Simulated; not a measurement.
# V2I: one candidate structure, part 2 of 3

Where does V2I go from the start given, anti-CaC2 type (I4/mmm, No. 139)?

DFT PBE, scalar-relativistic, plane waves, PAW.

### 3 A loose first relaxation

Input file input.yaml:

```yaml
crystal:
  lattice:
    - [-2.2216018106, 2.2216018106, 3.6436554117]
    - [2.2216018106, -2.2216018106, 3.6436554117]
    - [2.2216018106, 2.2216018106, -3.6436554117]
  atoms:
    - { symbol: V, position: [0.593, 0.593, 0.0] }
    - { symbol: V, position: [0.407, 0.407, 0.0] }
    - { symbol: I, position: [0.0, 0.0, 0.0] }
basis:
  ecutwfc: 420
kpoints:
  mp_grid: { grid: [6, 6, 6] }
hamiltonian:
  xc: pbe
scf:
  occupations: { method: gaussian, width: 0.1 }
  lower_state_search: "off"
output:
  forces: true
  stress: true
  eigenvalues: true
relax:
  adjacent_minimum: "off"
  f_tol: 0.04
  max_steps: 70
  cell: { stress_tol: 0.4 }
```

Run with:

```console
$ dft run input.yaml --threads 1 --pin off --max-ram 2560MiB --backend cpu --events-out ev --progress --plain --runs-dir out
```

The program printed:

```text
Warning: RAYON_NUM_THREADS=1 ignored (pool sized by the plan → 1); use --threads N
Engine: dft, aarch64-unknown-linux-gnu
Pseudopotentials: kind: paw
Pseudopotential: V, paw, valence charge 13, recommended cutoff 420 eV (normal), V.paw
Pseudopotential: I, paw, valence charge 17, recommended cutoff 420 eV (normal), I.paw
Functional definition: PBE
  parameter kappa = 0.804
  parameter beta = 0.06672455060314922
  exchange = pbe_x(kappa = kappa, mu = beta*pi^2/3)
  correlation = pbe_c(beta = beta)
Crystal: 3 atoms, lattice volume = 71.933 Å³
Basis set: ecut = 420 eV, 1397 PW (Γ), exchange–correlation on 72×72×72 points (8 copies of the dense FFT grid, shifted against one another)
Bands: 26, of which v1, the nominal top of the filled ones, is band 22 counted from 1 (21 counted from 0)
Symmetry: 16 space group operations
Space group: I4/mmm (ITA 139), of the structure as read, at distance tolerance 4.2e-5 Å
k-points: 30 of 216
Non-local potential: V, projectors of the file, l = 0: 3, l = 1: 2, l = 2: 3, l = 3: 1
Non-local potential: I, projectors of the file, l = 0: 2, l = 1: 2, l = 2: 2, l = 3: 2
PAW form: soft (Blöchl's): semilocal exchange-correlation on the pseudo side does not see the compensation charge
PAW one-centre angular grid: V, 590 points (default); XC on 64 Gauss nodes
PAW one-centre angular grid: I, 590 points (default); XC on 64 Gauss nodes
Initial density: superposition of atomic densities (neutral atoms: chi_scale 0, normalization atom), corrected by the library's trained network
Initial wavefunctions: pseudopotential atomic-orbital guess
Functional: x = pbe(κ = 0.804, μ = 0.2195149727645171), c = pbe(β = 0.06672455060314922)
SCF iter   1: F=—  HF=-13554.672266 eV  |F-HF|=—  |Δ(HF+E_count)|=         —  Δρ=9.71e-1  dr2=6.47e2  ethr=1.77e-3  ⟨swp⟩=7.5  Hψ=4457  notcnv=0
preconditioner: auto → LDOS  [metal: Δε(μ)=0.001 eV  Ē_g=9.354 eV  σ=0.100 eV  W_gap=0.01  n_scr=14 (ndim 8)  ℏωp=18.1 eV  f_vac=0.118  D(μ)=15.02/eV (n_scr^D=282)  β→1.0]
SCF iter   2: F=—  HF=-14219.340884 eV  |F-HF|=—  |Δ(HF+E_count)|=    6.65e2  Δρ=2.73e0  dr2=1.47e3  ethr=1.77e-3  ⟨swp⟩=13.9  Hψ=7527  notcnv=0  defer=22
SCF iter   3: F=—  HF=-13817.677720 eV  |F-HF|=—  |Δ(HF+E_count)|=    4.02e2  Δρ=2.07e0  dr2=8.43e2  ethr=1.77e-3  ⟨swp⟩=9.5  Hψ=3856  notcnv=0  defer=16
SCF iter   4: F=—  HF=-13447.743074 eV  |F-HF|=—  |Δ(HF+E_count)|=    3.70e2  Δρ=1.11e0  dr2=2.49e2  ethr=1.77e-3  ⟨swp⟩=9.6  Hψ=4084  notcnv=0  defer=15
SCF iter   5: F=—  HF=-13327.337630 eV  |F-HF|=—  |Δ(HF+E_count)|=    1.20e2  Δρ=7.33e-2  dr2=2.47e0  ethr=1.77e-3  ⟨swp⟩=9.4  Hψ=3453  notcnv=0  defer=9
SCF iter   6: F=—  HF=-13327.474461 eV  |F-HF|=—  |Δ(HF+E_count)|=   1.37e-1  Δρ=3.03e-2  dr2=4.57e-1  ethr=1.77e-3  ⟨swp⟩=5.4  Hψ=2093  notcnv=0  defer=11
SCF iter   7: F=—  HF=-13327.394998 eV  |F-HF|=—  |Δ(HF+E_count)|=   7.95e-2  Δρ=8.11e-3  dr2=1.71e-2  ethr=1.06e-3  ⟨swp⟩=6.2  Hψ=1885  notcnv=0  defer=14
SCF iter   8: F=—  HF=-13327.398510 eV  |F-HF|=—  |Δ(HF+E_count)|=   3.51e-3  Δρ=2.78e-3  dr2=2.72e-3  ethr=3.98e-5  ⟨swp⟩=3.0  Hψ=1390  notcnv=0  defer=4
SCF iter   9: F=—  HF=-13327.399133 eV  |F-HF|=—  |Δ(HF+E_count)|=   6.23e-4  Δρ=7.73e-4  dr2=3.39e-4  ethr=6.34e-6  ⟨swp⟩=2.4  Hψ=1188  notcnv=0  defer=1
SCF iter  10: F=—  HF=-13327.399142 eV  |F-HF|=—  |Δ(HF+E_count)|=   9.63e-6  Δρ=2.21e-4  dr2=3.24e-5  ethr=7.89e-7  ⟨swp⟩=2.9  Hψ=1384  notcnv=0  defer=1
SCF iter  11: F=—  HF=-13327.399131 eV  |F-HF|=—  |Δ(HF+E_count)|=   1.10e-5  Δρ=3.55e-5  dr2=3.58e-7  ethr=7.53e-8  ⟨swp⟩=2.9  Hψ=1500  notcnv=0  defer=1
SCF iter  12: F=-13327.399132 eV  HF=-13327.399132 eV  |F-HF|=6.11e-9  |Δ(HF+E_count)|=   3.40e-7  Δρ=5.00e-6  dr2=1.37e-8  ethr=2.33e-10  ⟨swp⟩=15.4  Hψ=5872  notcnv=0
SCF 1 converged in 12 iterations: F = -13327.399132 eV  dr2 = 1.37e-8
relax step   1: F+E_penalty+E_count = -13327.39913151 eV  Δ(F+E_penalty+E_count) = +0.000e0 eV  max|allowed force component| = 6.446e1 eV/Å  Δτ_max = 0.0000 Å  P = +67.701 GPa  Ω = 71.933 Å³  (12 SCF iters, dr2 threshold 1.00e-7 eV, accepted)
Crystal: 3 atoms, lattice volume = 80.206 Å³
Basis set: ecut = 420 eV, 1597 PW (Γ), exchange–correlation on 72×72×72 points (8 copies of the dense FFT grid, shifted against one another)
Initial density: handed on by an earlier stage of this run
Initial wavefunctions: those handed on with the density
SCF iter   1: F=—  HF=-13340.487958 eV  |F-HF|=—  |Δ(HF+E_count)|=         —  Δρ=1.87e-1  dr2=4.76e1  ethr=3.10e-3  ⟨swp⟩=8.0  Hψ=3968  notcnv=0
preconditioner: auto → LDOS  [metal: Δε(μ)=0.007 eV  Ē_g=6.223 eV  σ=0.100 eV  W_gap=0.04  n_scr=14 (ndim 8)  ℏωp=17.1 eV  f_vac=0.054  D(μ)=5.83/eV (n_scr^D=60)  β→1.0]
SCF iter   2: F=—  HF=-13335.594113 eV  |F-HF|=—  |Δ(HF+E_count)|=    4.89e0  Δρ=1.08e-1  dr2=6.41e0  ethr=3.10e-3  ⟨swp⟩=4.7  Hψ=2315  notcnv=0  defer=3
SCF iter   3: F=—  HF=-13333.989544 eV  |F-HF|=—  |Δ(HF+E_count)|=    1.60e0  Δρ=3.71e-2  dr2=1.31e0  ethr=3.10e-3  ⟨swp⟩=3.9  Hψ=2012  notcnv=0  defer=2
SCF iter   4: F=—  HF=-13333.829425 eV  |F-HF|=—  |Δ(HF+E_count)|=   1.60e-1  Δρ=9.15e-3  dr2=7.15e-2  ethr=3.05e-3  ⟨swp⟩=2.6  Hψ=1067  notcnv=0  defer=1
SCF iter   5: F=—  HF=-13333.819444 eV  |F-HF|=—  |Δ(HF+E_count)|=   9.98e-3  Δρ=4.20e-3  dr2=7.67e-3  ethr=1.66e-4  ⟨swp⟩=2.4  Hψ=1362  notcnv=0  defer=1
SCF iter   6: F=—  HF=-13333.819174 eV  |F-HF|=—  |Δ(HF+E_count)|=   2.70e-4  Δρ=1.69e-3  dr2=7.83e-4  ethr=1.78e-5  ⟨swp⟩=2.0  Hψ=1217  notcnv=0  defer=1
SCF iter   7: F=—  HF=-13333.819280 eV  |F-HF|=—  |Δ(HF+E_count)|=   1.06e-4  Δρ=4.68e-4  dr2=6.07e-5  ethr=1.82e-6  ⟨swp⟩=2.0  Hψ=1156  notcnv=0  defer=1
SCF iter   8: F=—  HF=-13333.819306 eV  |F-HF|=—  |Δ(HF+E_count)|=   2.57e-5  Δρ=1.19e-4  dr2=3.70e-6  ethr=1.41e-7  ⟨swp⟩=2.0  Hψ=1211  notcnv=0  defer=1
SCF iter   9: F=-13333.819306 eV  HF=-13333.819307 eV  |F-HF|=1.20e-7  |Δ(HF+E_count)|=   6.25e-7  Δρ=2.22e-5  dr2=2.61e-7  ethr=6.98e-10  ⟨swp⟩=6.2  Hψ=4707  notcnv=0
SCF 2 converged in 9 iterations: F = -13333.819306 eV  dr2 = 2.61e-7
relax step   2: F+E_penalty+E_count = -13333.81930644 eV  Δ(F+E_penalty+E_count) = -6.420e0 eV  max|allowed force component| = 1.521e0 eV/Å  Δτ_max = 0.1516 Å  P = -4.162 GPa  Ω = 80.206 Å³  energy of the carried Pulay correction = -1.939e-2 eV  (9 SCF iters, dr2 threshold 3.00e-7 eV, accepted)
Crystal: 3 atoms, lattice volume = 74.865 Å³
Basis set: ecut = 420 eV, 1477 PW (Γ), exchange–correlation on 72×72×72 points (8 copies of the dense FFT grid, shifted against one another)
iter 1 solved again at ethr=1.07e-3 eV; its pass at ethr=3.10e-3 eV (dr2=4.58e-1 eV) is discarded
SCF iter   1: F=—  HF=-13334.017489 eV  |F-HF|=—  |Δ(HF+E_count)|=         —  Δρ=1.71e-2  dr2=4.56e-1  ethr=1.07e-3  ⟨swp⟩=1.0  Hψ=4354  notcnv=0
preconditioner: auto → Kerker (q_TF=auto, 2.487 Å⁻¹)  [metal: Δε(μ)=0.028 eV  Ē_g=5.401 eV  σ=0.100 eV  W_gap=0.16  n_scr=14 (ndim 8)  ℏωp=17.7 eV  f_vac=0.000  D(μ)=6.01/eV (n_scr^D=60)]
SCF iter   2: F=—  HF=-13333.962905 eV  |F-HF|=—  |Δ(HF+E_count)|=   5.46e-2  Δρ=8.39e-3  dr2=1.39e-1  ethr=1.06e-3  ⟨swp⟩=2.0  Hψ=912  notcnv=0
SCF iter   3: F=—  HF=-13333.937307 eV  |F-HF|=—  |Δ(HF+E_count)|=   2.56e-2  Δρ=1.53e-3  dr2=3.52e-3  ethr=3.23e-4  ⟨swp⟩=2.0  Hψ=1114  notcnv=0
SCF iter   4: F=—  HF=-13333.937025 eV  |F-HF|=—  |Δ(HF+E_count)|=   2.82e-4  Δρ=5.14e-4  dr2=2.38e-4  ethr=8.19e-6  ⟨swp⟩=2.2  Hψ=1316  notcnv=0
SCF iter   5: F=—  HF=-13333.937024 eV  |F-HF|=—  |Δ(HF+E_count)|=   1.47e-6  Δρ=1.48e-4  dr2=2.72e-5  ethr=5.54e-7  ⟨swp⟩=2.3  Hψ=1239  notcnv=0
SCF iter   6: F=—  HF=-13333.937026 eV  |F-HF|=—  |Δ(HF+E_count)|=   2.54e-6  Δρ=4.41e-5  dr2=3.18e-6  ethr=6.33e-8  ⟨swp⟩=2.0  Hψ=1055  notcnv=0
SCF iter   7: F=—  HF=-13333.937026 eV  |F-HF|=—  |Δ(HF+E_count)|=   5.03e-8  Δρ=1.91e-5  dr2=3.73e-7  ethr=7.39e-9  ⟨swp⟩=2.5  Hψ=1272  notcnv=0
SCF iter   8: F=-13333.937026 eV  HF=-13333.937026 eV  |F-HF|=2.82e-9  |Δ(HF+E_count)|=   7.82e-9  Δρ=5.89e-6  dr2=2.33e-8  ethr=6.98e-10  ⟨swp⟩=6.4  Hψ=3370  notcnv=0
SCF 3 converged in 8 iterations: F = -13333.937026 eV  dr2 = 2.33e-8
relax step   3: F+E_penalty+E_count = -13333.93702631 eV  Δ(F+E_penalty+E_count) = -1.177e-1 eV  max|allowed force component| = 7.060e-1 eV/Å  Δτ_max = 0.0015 Å  P = -2.571 GPa  Ω = 74.865 Å³  energy of the carried Pulay correction = -7.120e-3 eV  (8 SCF iters, dr2 threshold 3.00e-7 eV, accepted)
[... from here on, the SCF cycles and remarks between the steps are left out ...]
relax step   4: F+E_penalty+E_count = -13334.05577638 eV  Δ(F+E_penalty+E_count) = -1.188e-1 eV  max|allowed force component| = 6.143e-1 eV/Å  Δτ_max = 0.0117 Å  P = -0.082 GPa  Ω = 68.608 Å³  energy of the carried Pulay correction = +8.437e-3 eV  (8 SCF iters, dr2 threshold 3.00e-7 eV, accepted)
relax step   5: F+E_penalty+E_count = -13334.07617208 eV  Δ(F+E_penalty+E_count) = -2.040e-2 eV  max|allowed force component| = 1.564e0 eV/Å  Δτ_max = 0.0048 Å  P = +3.137 GPa  Ω = 63.664 Å³  energy of the carried Pulay correction = +2.175e-2 eV  (7 SCF iters, dr2 threshold 3.00e-7 eV, accepted)
relax step   6: F+E_penalty+E_count = -13334.14045225 eV  Δ(F+E_penalty+E_count) = -6.428e-2 eV  max|allowed force component| = 7.673e-1 eV/Å  Δτ_max = 0.0291 Å  P = +1.346 GPa  Ω = 62.382 Å³  energy of the carried Pulay correction = +2.536e-2 eV  (7 SCF iters, dr2 threshold 3.00e-7 eV, accepted)
relax step   7: F+E_penalty+E_count = -13334.19976649 eV  Δ(F+E_penalty+E_count) = -5.931e-2 eV  max|allowed force component| = 8.665e-1 eV/Å  Δτ_max = 0.0400 Å  P = +0.742 GPa  Ω = 60.440 Å³  energy of the carried Pulay correction = +3.096e-2 eV  (7 SCF iters, dr2 threshold 3.00e-7 eV, accepted)
relax step   8: F+E_penalty+E_count = -13334.78527201 eV  Δ(F+E_penalty+E_count) = -5.855e-1 eV  max|allowed force component| = 1.159e0 eV/Å  Δτ_max = 0.1949 Å  P = -0.812 GPa  Ω = 54.295 Å³  energy of the carried Pulay correction = +4.984e-2 eV  (8 SCF iters, dr2 threshold 3.00e-7 eV, accepted)
relax step   9: F+E_penalty+E_count = -13335.19110288 eV  Δ(F+E_penalty+E_count) = -4.058e-1 eV  max|allowed force component| = 7.528e-1 eV/Å  Δτ_max = 0.1979 Å  P = +5.107 GPa  Ω = 50.135 Å³  energy of the carried Pulay correction = +6.370e-2 eV  (8 SCF iters, dr2 threshold 3.00e-7 eV, accepted)
relax step  10: F+E_penalty+E_count = -13335.41334642 eV  Δ(F+E_penalty+E_count) = -2.222e-1 eV  max|allowed force component| = 1.893e-1 eV/Å  Δτ_max = 0.0163 Å  P = +11.746 GPa  Ω = 46.530 Å³  energy of the carried Pulay correction = +7.650e-2 eV  (7 SCF iters, dr2 threshold 3.00e-7 eV, accepted)
relax step  11: F+E_penalty+E_count = -13335.61062140 eV  Δ(F+E_penalty+E_count) = -1.973e-1 eV  max|allowed force component| = 4.340e-1 eV/Å  Δτ_max = 0.0243 Å  P = +1.535 GPa  Ω = 49.759 Å³  energy of the carried Pulay correction = +6.500e-2 eV  (7 SCF iters, dr2 threshold 3.00e-7 eV, accepted)
relax step  12: F+E_penalty+E_count = -13335.66725751 eV  Δ(F+E_penalty+E_count) = -5.664e-2 eV  max|allowed force component| = 5.763e-1 eV/Å  Δτ_max = 0.0948 Å  P = +2.759 GPa  Ω = 50.304 Å³  energy of the carried Pulay correction = +6.312e-2 eV  (7 SCF iters, dr2 threshold 3.00e-7 eV, accepted)
relax step  13: F+E_penalty+E_count = -13335.69966907 eV  Δ(F+E_penalty+E_count) = -3.241e-2 eV  max|allowed force component| = 5.901e-2 eV/Å  Δτ_max = 0.0309 Å  P = +0.590 GPa  Ω = 50.683 Å³  energy of the carried Pulay correction = +6.182e-2 eV  (7 SCF iters, dr2 threshold 3.00e-7 eV, accepted)
relax step  14: F+E_penalty+E_count = -13335.70212410 eV  Δ(F+E_penalty+E_count) = -2.455e-3 eV  max|allowed force component| = 1.878e-2 eV/Å  Δτ_max = 0.0000 Å  P = -0.152 GPa  Ω = 50.954 Å³  energy of the carried Pulay correction = +6.090e-2 eV  (6 SCF iters, dr2 threshold 3.00e-7 eV, accepted)
relax step  15: F+E_penalty+E_count = -13335.73696102 eV  Δ(F+E_penalty+E_count) = -3.484e-2 eV  max|allowed force component| = 1.088e-4 eV/Å  Δτ_max = 0.0000 Å  P = +0.467 GPa  Ω = 50.954 Å³  stress off target by 2.81e0 GPa  SCF on the basis re-selected at this cell (its energy is not comparable with the rows above)  (6 SCF iters)
relax step  16: F+E_penalty+E_count = -13335.75787006 eV  Δ(F+E_penalty+E_count) = -2.091e-2 eV  max|allowed force component| = 2.855e-2 eV/Å  Δτ_max = 0.0108 Å  P = +0.629 GPa  Ω = 51.225 Å³  energy of the carried Pulay correction = -9.817e-5 eV  (6 SCF iters, dr2 threshold 3.00e-7 eV, accepted)
relax step  17: F+E_penalty+E_count = -13335.76096571 eV  Δ(F+E_penalty+E_count) = -3.096e-3 eV  max|allowed force component| = 3.697e-2 eV/Å  Δτ_max = 0.0210 Å  P = +0.325 GPa  Ω = 52.015 Å³  energy of the carried Pulay correction = -3.599e-4 eV  (7 SCF iters, dr2 threshold 3.00e-7 eV, accepted)
relax step  18: F+E_penalty+E_count = -13335.76422984 eV  Δ(F+E_penalty+E_count) = -3.264e-3 eV  max|allowed force component| = 8.286e-3 eV/Å  Δτ_max = 0.0072 Å  P = -0.426 GPa  Ω = 52.074 Å³  energy of the carried Pulay correction = -3.678e-4 eV  (6 SCF iters, dr2 threshold 3.00e-7 eV, accepted)
relax step  19: F+E_penalty+E_count = -13335.76488471 eV  Δ(F+E_penalty+E_count) = -6.549e-4 eV  max|allowed force component| = 2.147e-3 eV/Å  Δτ_max = 0.0004 Å  P = -0.013 GPa  Ω = 51.905 Å³  energy of the carried Pulay correction = -3.185e-4 eV  (6 SCF iters, dr2 threshold 3.00e-7 eV, accepted)
iter 1 solved again at ethr=2.91e-8 eV; its pass at ethr=3.10e-3 eV (dr2=1.25e-5 eV) is discarded
SCF iter   1: F=—  HF=-13335.764595 eV  |F-HF|=—  |Δ(HF+E_count)|=         —  Δρ=7.14e-4  dr2=5.71e-6  ethr=2.91e-8  ⟨swp⟩=3.4  Hψ=5314  notcnv=0
preconditioner: auto → Kerker (q_TF=auto, 2.644 Å⁻¹)  [metal: Δε(μ)=0.033 eV  Ē_g=5.588 eV  σ=0.100 eV  W_gap=0.18  n_scr=10 (ndim 8)  ℏωp=21.3 eV  f_vac=0.000  D(μ)=4.80/eV (n_scr^D=62)]
SCF iter   2: F=—  HF=-13335.765149 eV  |F-HF|=—  |Δ(HF+E_count)|=   5.53e-4  Δρ=3.63e-4  dr2=1.48e-6  ethr=1.33e-8  ⟨swp⟩=1.0  Hψ=780  notcnv=0
SCF iter   3: F=—  HF=-13335.765338 eV  |F-HF|=—  |Δ(HF+E_count)|=   1.89e-4  Δρ=7.05e-6  dr2=1.61e-8  ethr=3.45e-9  ⟨swp⟩=1.3  Hψ=835  notcnv=0
iter 4 did not close the SCF: its close was put off for the readings that it lacked (scf_convergence_deferred on its scf_iter line)
SCF iter   4: F=-13335.765338 eV  HF=-13335.765338 eV  |F-HF|=1.27e-11  |Δ(HF+E_count)|=   5.24e-9  Δρ=1.34e-6  dr2=4.84e-10  ethr=3.74e-11  ⟨swp⟩=2.0  Hψ=1216  notcnv=0
iter 5 did not close the SCF: its close was put off for the readings that it lacked (scf_convergence_deferred on its scf_iter line)
SCF iter   5: F=-13335.765338 eV  HF=-13335.765338 eV  |F-HF|=0.00e0  |Δ(HF+E_count)|=  1.44e-10  Δρ=2.47e-7  dr2=2.30e-11  ethr=1.13e-12  ⟨swp⟩=2.8  Hψ=1473  notcnv=0
SCF iter   6: F=-13335.765338 eV  HF=-13335.765338 eV  |F-HF|=5.46e-12  |Δ(HF+E_count)|=  3.64e-12  Δρ=7.35e-8  dr2=3.63e-12  ethr=1.00e-12  ⟨swp⟩=2.2  Hψ=2115  notcnv=0
SCF 20 converged in 6 iterations: F = -13335.765338 eV  dr2 = 3.63e-12
relax step  20: F+E_penalty+E_count = -13335.76533777 eV  Δ(F+E_penalty+E_count) = -4.531e-4 eV  max|allowed force component| = 2.188e-3 eV/Å  Δτ_max = 0.0000 Å  P = -0.006 GPa  Ω = 51.905 Å³  stress off target by 6.89e-3 GPa  SCF on the basis re-selected at this cell (its energy is not comparable with the rows above)  (6 SCF iters)
basis re-selected at this cell: Δ(F+E_penalty+E_count) = -4.531e-4 eV, ΔP = +0.007 GPa vs the last step (what re-selecting the basis moved, of the pressure what is left beyond the Pulay correction that the steps carried, after the strain that the cell walked since its last selection, with what the two solves' SCF thresholds leave and, on support functions, any second-order correction that the steps lacked; it is no measure of the basis error at this ecutwfc). This SCF's stress stands 6.89e-3 GPa from its target on what of the cell is left free (relax.cell.stress_tol is 4.00e-1 GPa) and its largest allowed force component is 2.19e-3 eV/Å (relax.f_tol is 4.00e-2 eV/Å): within both
SCF converged after 6 iterations
Free energy (F): -13335.765338 eV
Harris-Foulkes:  -13335.765338 eV  (|F-HF|=5.46e-12)
Internal energy: -13335.741313 eV  (E = F + TS)
E sigma→0 (E₀):  -13335.753326 eV
Entropy (-TS):   -0.024024 eV (-8.008 meV/atom)
Fermi energy:    16.422311 eV
--- Per-component energies (eV) ---
  E_band       = -559.488428
  E_kinetic    = 863.800758
  E_local      = -3229.239447  (includes V_loc(G=0)·N_el)
  E_nonlocal   = -177.582033
  E_hartree    = 1629.098523
  E_xc         = -389.100839
  E_vxc        = -459.705698  (∫ρ·V_xc dr)
  E_paw        = -7043.788575  (= ΣΔE_a)
  E_vpaw       = -814.959635  (= ΣTr[D̂ρ^β])
  E_aug_tail   = 0.000540  (compensation charges beyond the density's cutoff)
  E_ewald      = -4988.930242
  E_smearing   = -0.024024  (= −TS)
  E_closure    = -0.000000  (closes the sum)
  Σ components = -13335.765338   (vs F -13335.765338, Δ=0.00e0)
--- Forces (eV/Å), atoms counted from 1 ---
  atom   1  V      0.00000000    -0.00000000     0.00218760
  atom   2  V     -0.00000000    -0.00000000    -0.00218760
  atom   3  I      0.00000000     0.00000000     0.00000000
  max |Σ_I F_I| component: 1.39e-17 eV/Å
--- Stress (GPa, compression-positive) ---
       -0.006886      -0.000000       0.000000
       -0.000000      -0.006886       0.000000
        0.000000       0.000000      -0.003418
  P = ⅓ Tr σ = -0.0057 GPa (-0.057 kbar)
--- Band table (eV; the first three rows and the last of 30) ---
  k-point 0: bands = ["-47.8339", "-47.6859", "-31.0230", "-30.9950", "-30.9950", "-30.9586", "-30.9317", "-21.8076", "-21.7392", "-21.7392", "-21.6910", "-21.3751", "-21.3751", "-0.1163", "9.4260", "12.9540", "12.9540", "13.0290", "13.8935", "15.8507", "16.6628", "16.6628", "16.7623", "17.0656", "17.2496", "18.6311"]
  k-point 1: bands = ["-47.8138", "-47.7025", "-31.0207", "-30.9961", "-30.9959", "-30.9520", "-30.9339", "-21.8242", "-21.7816", "-21.7671", "-21.5642", "-21.4641", "-21.3717", "0.3741", "9.7860", "11.4199", "11.4304", "13.8386", "14.2121", "15.8010", "15.9798", "16.6248", "17.2910", "17.6238", "17.6686", "17.7892"]
  k-point 2: bands = ["-47.7733", "-47.7355", "-31.0160", "-30.9982", "-30.9979", "-30.9388", "-30.9384", "-21.8515", "-21.8225", "-21.7574", "-21.6456", "-21.4186", "-21.3652", "1.5208", "9.6823", "9.8898", "10.4753", "14.7562", "14.7990", "15.0401", "15.3308", "16.2079", "16.6268", "17.6604", "17.8919", "18.4241"]
  k-point 29: bands = ["-47.8328", "-47.6869", "-31.0229", "-30.9949", "-30.9949", "-30.9586", "-30.9317", "-21.7911", "-21.7416", "-21.7416", "-21.7113", "-21.3731", "-21.3731", "0.1100", "8.0169", "13.4144", "13.4144", "13.6356", "14.2878", "15.8763", "16.1574", "16.7953", "16.7953", "16.8326", "16.8326", "17.4239"]
--- Relaxed structure (18 steps of the walk, 18 accepted, 2 SCFs on fresh bases) ---
  F+E_penalty+E_count = -13335.76533777 eV   max|allowed force component| = 2.188e-3 eV/Å   (the final SCF, on the basis selected at the relaxed cell)
  cell:  # Å, volume = 51.9051 Å³
    - [-1.6699938591206513, 1.6699938591206511, 4.652863239061967]
    - [1.6699938591206513, -1.6699938591206511, 4.652863239061967]
    - [1.6699938591206513, 1.6699938591206511, -4.652863239061967]
  atoms:
    - { symbol: V, position: [0.6883322904164926, 0.6883322904164926, 2.017568252860149e-34] }
    - { symbol: V, position: [0.31166770958350776, 0.31166770958350776, 1.9487540552106076e-35] }
    - { symbol: I, position: [1.983726139422337e-20, 1.9837261394223316e-20, -2.228230903739621e-34] }
```

It took 86 s on 1 thread of Arm Neoverse V1, shared host; peak memory 0.39 GiB.

Step by step:

| step | E - E(step 1) (eV/cell) | largest force component (eV/Å) | pressure (GPa) | volume (Å³) |
| --- | --- | --- | --- | --- |
| 1 | 0.0000 | 64.4634 | 67.70 | 71.93 |
| 2 | -6.4202 | 1.5207 | -4.16 | 80.21 |
| 3 | -6.5379 | 0.7060 | -2.57 | 74.86 |
| 4 | -6.6566 | 0.6143 | -0.08 | 68.61 |
| 5 | -6.6770 | 1.5637 | 3.14 | 63.66 |
| 6 | -6.7413 | 0.7673 | 1.35 | 62.38 |
| 7 | -6.8006 | 0.8665 | 0.74 | 60.44 |
| 8 | -7.3861 | 1.1587 | -0.81 | 54.29 |
| 9 | -7.7920 | 0.7528 | 5.11 | 50.14 |
| 10 | -8.0142 | 0.1893 | 11.75 | 46.53 |
| 11 | -8.2115 | 0.4340 | 1.53 | 49.76 |
| 12 | -8.2681 | 0.5763 | 2.76 | 50.30 |
| 13 | -8.3005 | 0.0590 | 0.59 | 50.68 |
| 14 | -8.3030 | 0.0188 | -0.15 | 50.95 |
| 15 | -8.3378 | 0.0001 | 0.47 | 50.95 |
| 16 | -8.3587 | 0.0286 | 0.63 | 51.22 |
| 17 | -8.3618 | 0.0370 | 0.33 | 52.01 |
| 18 | -8.3651 | 0.0083 | -0.43 | 52.07 |
| 19 | -8.3658 | 0.0021 | -0.01 | 51.91 |
| 20 | -8.3662 | 0.0022 | -0.01 | 51.91 |

Step 1 is the start. Steps 15, 20 each repeat the geometry before them on a plane-wave basis chosen anew, so the energy can jump there without any move.

Lengths and angles in the start's conventional setting:

|  | before | after | change |
| --- | --- | --- | --- |
| a (Å) | 4.443 | 3.340 | -24.8 % |
| b (Å) | 4.443 | 3.340 | -24.8 % |
| c (Å) | 7.287 | 9.306 | +27.7 % |
| volume (Å³/atom) | 23.98 | 17.30 | -27.8 % |
| shortest distance (Å) | 1.355 | 2.626 | +93.7 % |
| space group (0.01 Å) | I4/mmm | I4/mmm | same |

The run keeps the 16 symmetry operations of the start, so it could not have lowered the symmetry.

(Continued in part 3 of 3.)
